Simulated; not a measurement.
CH6BNSi, SMILES BN1C[SiH2]1, a single point from an input written key by key

Computed with the program's Python interface.

`ch6bnsi.yaml`
```yaml
crystal:
  periodic: [false, false, false]
  atoms:
    - { symbol: B, position_ang: [-1.2151, 0.3145, -0.8469] }
    - { symbol: "N", position_ang: [0.1632, -0.1925, -0.832] }
    - { symbol: C, position_ang: [0.3573, -1.0875, 0.2594] }
    - { symbol: Si, position_ang: [1.1001, 0.6016, 0.6002] }
    - { symbol: H, position_ang: [-1.6046, 1.0285, -1.7816] }
    - { symbol: H, position_ang: [-2.0433, 0.145, 0.0009] }
    - { symbol: H, position_ang: [1.2045, -1.8344, 0.0504] }
    - { symbol: H, position_ang: [-0.4644, -1.3762, 0.8588] }
    - { symbol: H, position_ang: [0.145, 1.5147, 1.3963] }
    - { symbol: H, position_ang: [2.4403, 0.8352, 0.2976] }
basis:
  gaussian: { orbitals: cc-pVDZ }
hamiltonian:
  xc: r2scan
output:
  forces: true
```

Notebook, run cell by cell (the value of a cell's last expression is shown):

**Cell 1**
```python
import dft as az
import numpy as np
```

**Cell 2**
```python
session = az.Session.from_deck("ch6bnsi.yaml")
report = session.plan(threads=1).execute().report
```

**Cell 3**
```python
for key in ("converged", "free_energy_ev", "reference_energy_ev", "n_frozen", "n_occupied", "n_virtual"):
    print(f"{key:22s} {report[key]}")
symbols = ["B", "N", "C", "Si", "H", "H", "H", "H", "H", "H"]
field = report["mean_field"]
print("<S^2> =", round(abs(field["state"]["spin_squared"]), 4), " all-electron relativity setting:", field["relativity"])
print("passes:", field["passes"])
if "symmetry" in field:
    print("occupied orbitals by irrep:", field["symmetry"]["occupied"])
```
Output:
```text
converged              True
free_energy_ev         -11174.314354041648
reference_energy_ev    -11174.314354041648
n_frozen               0
n_occupied             [19, 19]
n_virtual              [71, 71]
<S^2> = 0.0  all-electron relativity setting: none
passes: {'evaluations': 16, 'products': 12}
occupied orbitals by irrep: [{'A': 19}, {'A': 19}]
```

**Cell 4**
```python
forces = np.array(report["forces_ev_ang"])
print("largest force", round(float(np.linalg.norm(forces, axis=1).max()), 4), "eV/A, rms", round(float(np.sqrt((forces ** 2).mean())), 4))
charges = report["charge_distribution"]
dipole = np.array(charges["dipole_moment_e_ang"]) * 4.803205
print("dipole (D): {:.3f} {:.3f} {:.3f}, length {:.3f}".format(*dipole, np.linalg.norm(dipole)))
print("atom  Mulliken   Lowdin")
for symbol, m, l in zip(symbols, charges["mulliken_charges_e"], charges["lowdin_charges_e"]):
    print(f"{symbol:4s} {m:9.3f} {l:8.3f}")
```
Output:
```text
largest force 3.7946 eV/A, rms 1.2358
dipole (D): 1.558 0.011 1.990, length 2.527
atom  Mulliken   Lowdin
B        0.062   -0.337
N       -0.288    0.240
C        0.026   -0.090
Si       0.257    0.257
H       -0.065   -0.021
H       -0.072   -0.024
H        0.065    0.033
H        0.046    0.003
H       -0.002   -0.011
H       -0.028   -0.049
```

Reading the output:
- Total energies depend on the basis set; only differences at equal settings carry meaning.
- The geometry is a force-field or estimated start, not a minimum of this method, and the basis set is short of its limit.
- The Löwdin charges here are taken after orthogonalising the functions within each atom; they differ from plain Löwdin charges, and their signs can be unphysical.
- The whole script took 5.7 s on 1 thread of Arm Neoverse V1, on a shared host, peak memory 0.2 GiB.
